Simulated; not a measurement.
# One shape, several levels: triplet CH7NOSi

We compute a comparison of 4 runs (UB3LYP/6-31G*, UB2PLYP/cc-pVDZ, USVWN5/cc-pVDZ) of triplet CH7NOSi. 

Program for the calculation: unnamed code.

122 further runs of the same task are left out: 122 set aside as unsound or not needed.

### Step 1. The structure to begin with

The species is CH7NOSi (11 atoms), meant as a triplet with charge 0. As SMILES of the parent species, `OCN[SiH3]`. Geometry: relaxed at PBE0-D4/def2-TZVP. This is one conformer, not always the lowest. That shape belongs to the parent species and isn't relaxed for this state.

Bond lengths: O1–C2 1.405 Å, C2–N3 1.432 Å, N3–Si4 1.720 Å, O1–H5 0.962 Å, C2–H6 1.095 Å, C2–H7 1.100 Å, N3–H8 1.009 Å, Si4–H9 1.487 Å, Si4–H10 1.492 Å, Si4–H11 1.485 Å. Some angles: O1–C2–N3 112.6°, C2–N3–Si4 124.6°, O1–C2–H6 104.7°, O1–C2–H7 111.2°, N3–C2–H6 112.6°, N3–C2–H7 107.8°, C2–O1–H5 107.2°, C2–N3–H8 113.6°, Si4–N3–H8 119.4°, N3–Si4–H9 108.0°.

### Step 2. The energy at UB3LYP/6-31G(d) (spherical functions) (run 1)

job.yaml reads:

```yaml
crystal:
  periodic: [false, false, false]
  atoms:
    - {symbol: O, position_ang: [-1.208000, 1.808500, -0.668400]}
    - {symbol: C, position_ang: [-0.009800, 1.197800, -0.260600]}
    - {symbol: "N", position_ang: [0.021500, -0.204300, -0.552200]}
    - {symbol: Si, position_ang: [0.472500, -1.425900, 0.571200]}
    - {symbol: H, position_ang: [-1.930700, 1.291100, -0.299300]}
    - {symbol: H, position_ang: [0.776900, 1.753100, -0.781300]}
    - {symbol: H, position_ang: [0.150800, 1.320600, 0.820400]}
    - {symbol: H, position_ang: [0.033200, -0.410500, -1.539700]}
    - {symbol: H, position_ang: [-0.212700, -1.140500, 1.860100]}
    - {symbol: H, position_ang: [1.934400, -1.515500, 0.858100]}
    - {symbol: H, position_ang: [0.037100, -2.731600, 0.012700]}
basis:
  gaussian: {orbitals: 6-31G_st_-spherical.json}
magnetization: {spin_polarized: true, initial_magnetization: 2}
hamiltonian: {xc: {name: B3LYP}}
accuracy: high
output: {orbitals: {seedname: orbitals}}
```

The basis set 6-31G* is read from a file made from the Basis Set Exchange's data (not shown).

Command:

```console
$ dft run job.yaml --threads 1 --pin off --max-ram 3480MiB --events-out events.jsonl --progress --plain --runs-dir runs
```

The log of the run:

```text
Warning: RAYON_NUM_THREADS=1 ignored (pool sized by the plan → 1); use --threads N
Functional definition: B3LYP
  name "B3LYP"
  parameter a0 = 0.2
  parameter ax = 0.72
  parameter ac = 0.81
  exchange = (1 - a0 - ax)*slater_x + ax*b88_x + a0*exact_x
  correlation = (1 - ac)*vwn_rpa_c + ac*lyp_c
1788 factors; integrals over basis functions are off by at most 4.6e-9 eV
mean field evaluation 1: about -12554.3028 eV, gradient 3.4e1 eV
mean field evaluation 2: about -12550.0100 eV, gradient 4.7e1 eV
mean field evaluation 4: about -12559.1356 eV, gradient 3.5e0 eV
mean field evaluation 8: about -12559.4937 eV, gradient 2.3e-1 eV
mean field evaluation 16: about -12559.4947 eV, gradient 1.6e-3 eV
mean field evaluation 32: about -12558.5964 eV, gradient 3.7e0 eV
mean field -12559.49473863 eV, -461.5529185133 hartree, gradient 7.8e-8 eV, S^2 2.005616; 2 other end points of the search recorded, 0 dependent functions left out
reference -12559.49478011 eV, -461.5529200379 hartree; 22, 20 occupied and 52, 54 virtual orbitals, 1788 factors
Total energy: -12559.49478011 eV, -461.5529200379 hartree
```

Wall time 9 s (1 thread of Intel Xeon 6975P-C (Granite Rapids), shared host); peak memory 0.37 GiB.

### Step 3. A single-point energy at UB3LYP/6-31G(d) (Cartesian functions) (run 2)

job.yaml reads:

```yaml
crystal:
  periodic: [false, false, false]
  atoms:
    - symbol: O
      position_ang: [-1.208000, 1.808500, -0.668400]
    - symbol: C
      position_ang: [-0.009800, 1.197800, -0.260600]
    - symbol: "N"
      position_ang: [0.021500, -0.204300, -0.552200]
    - symbol: Si
      position_ang: [0.472500, -1.425900, 0.571200]
    - symbol: H
      position_ang: [-1.930700, 1.291100, -0.299300]
    - symbol: H
      position_ang: [0.776900, 1.753100, -0.781300]
    - symbol: H
      position_ang: [0.150800, 1.320600, 0.820400]
    - symbol: H
      position_ang: [0.033200, -0.410500, -1.539700]
    - symbol: H
      position_ang: [-0.212700, -1.140500, 1.860100]
    - symbol: H
      position_ang: [1.934400, -1.515500, 0.858100]
    - symbol: H
      position_ang: [0.037100, -2.731600, 0.012700]
basis:
  gaussian:
    orbitals: "6-31G*"
magnetization:
  spin_polarized: true
  initial_magnetization: 2
hamiltonian:
  xc: {name: B3LYP}
accuracy: high
output: {orbitals: {seedname: orbitals}}
```

Command:

```console
$ dft run job.yaml --threads 1 --pin off --max-ram 3480MiB --events-out events.jsonl --progress --plain --runs-dir runs
```

The log of the run (excerpt; [...] marks lines left out):

```text
Warning: RAYON_NUM_THREADS=1 ignored (pool sized by the plan → 1); use --threads N
[... 7 set-up lines as earlier in the session ...]
1824 factors; integrals over basis functions are off by at most 3.9e-9 eV
mean field evaluation 1: about -12554.4998 eV, gradient 3.5e1 eV
mean field evaluation 2: about -12550.1432 eV, gradient 4.8e1 eV
mean field evaluation 4: about -12559.3456 eV, gradient 3.5e0 eV
mean field evaluation 8: about -12559.6416 eV, gradient 2.1e-1 eV
mean field evaluation 16: about -12559.6426 eV, gradient 4.4e-4 eV
mean field evaluation 32: about -12559.6426 eV, gradient 5.1e-8 eV
mean field -12559.64262320 eV, -461.5583531711 hartree, gradient 5.1e-8 eV, S^2 2.005649; 2 other end points of the search recorded, 0 dependent functions left out
reference -12559.64266461 eV, -461.5583546928 hartree; 22, 20 occupied and 56, 58 virtual orbitals, 1824 factors
Total energy: -12559.64266461 eV, -461.5583546928 hartree
```

Wall time 9 s (1 thread of Intel Xeon 6975P-C (Granite Rapids), shared host); peak memory 0.39 GiB.

Run 3 isn't shown in full; the table further down has it.

### Step 4. The energy at USVWN5/cc-pVDZ (run 4)

in.yaml reads:

```yaml
crystal:
  periodic: [false, false, false]
  atoms:
    - {symbol: O, position_ang: [-1.208000, 1.808500, -0.668400]}
    - {symbol: C, position_ang: [-0.009800, 1.197800, -0.260600]}
    - {symbol: "N", position_ang: [0.021500, -0.204300, -0.552200]}
    - {symbol: Si, position_ang: [0.472500, -1.425900, 0.571200]}
    - {symbol: H, position_ang: [-1.930700, 1.291100, -0.299300]}
    - {symbol: H, position_ang: [0.776900, 1.753100, -0.781300]}
    - {symbol: H, position_ang: [0.150800, 1.320600, 0.820400]}
    - {symbol: H, position_ang: [0.033200, -0.410500, -1.539700]}
    - {symbol: H, position_ang: [-0.212700, -1.140500, 1.860100]}
    - {symbol: H, position_ang: [1.934400, -1.515500, 0.858100]}
    - {symbol: H, position_ang: [0.037100, -2.731600, 0.012700]}
basis:
  gaussian: {orbitals: cc-pVDZ}
magnetization: {spin_polarized: true, initial_magnetization: 2}
hamiltonian: {xc: {name: SVWN5}}
accuracy: high
output: {orbitals: {seedname: orbitals}}
```

Command:

```console
$ dft run in.yaml --threads 1 --pin off --max-ram 3480MiB --events-out events.jsonl --progress --plain --runs-dir runs
```

The log of the run:

```text
Warning: RAYON_NUM_THREADS=1 ignored (pool sized by the plan → 1); use --threads N
Functional definition: SVWN5
  name "SVWN5"
  exchange = slater_x
  correlation = vwn5_c
2309 factors; integrals over basis functions are off by at most 3.8e-9 eV
mean field evaluation 1: about -12483.1819 eV, gradient 4.2e1 eV
mean field evaluation 2: about -12461.9036 eV, gradient 7.9e1 eV
mean field evaluation 4: about -12486.4562 eV, gradient 2.4e1 eV
mean field evaluation 8: about -12490.6734 eV, gradient 7.0e-1 eV
mean field evaluation 16: about -12490.6682 eV, gradient 1.1e-3 eV
mean field evaluation 32: about -12486.2827 eV, gradient 1.7e1 eV
mean field -12490.66824238 eV, -459.0235914286 hartree, gradient 6.3e-8 eV, S^2 2.002011; 4 other end points of the search recorded, 0 dependent functions left out
reference -12490.66824592 eV, -459.0235915584 hartree; 22, 20 occupied and 73, 75 virtual orbitals, 2309 factors
Total energy: -12490.66824592 eV, -459.0235915584 hartree
```

Run time: 5.4 s. Hardware: 1 thread of Intel Xeon 6975P-C (Granite Rapids), shared host; peak memory 0.34 GiB.

### Step 5. Overview of the runs

| run | level | Cartesian functions | frozen core orbitals | energy (Eh) | HOMO energy (eV) | ⟨S²⟩ | wall time |
| --- | --- | --- | --- | --- | --- | --- | --- |
| 1 | UB3LYP/6-31G* (spherical functions) | no | – | -461.552920 | -1.14 | 2.006 | 9 s |
| 2 | UB3LYP/6-31G* (Cartesian functions) | yes | – | -461.558355 | -1.16 | 2.006 | 9 s |
| 3 | UB2PLYP/cc-pVDZ | no | 8 | -461.251847 | -1.69 | 2.009 | 13 s |
| 4 | USVWN5/cc-pVDZ | no | – | -459.023592 | -0.81 | 2.002 | 5.4 s |

### Step 6. Summary of results

| quantity | value |
| --- | --- |
| run 4: total energy | -459.02359 Eh |
| run 4: HOMO energy (highest over α and β) | -0.81 eV |
| run 4: ⟨S²⟩ | 2.002 |

What this shows: Totals of different functionals can't be ranked against each other. All runs together took 37 s, the longest 13 s.
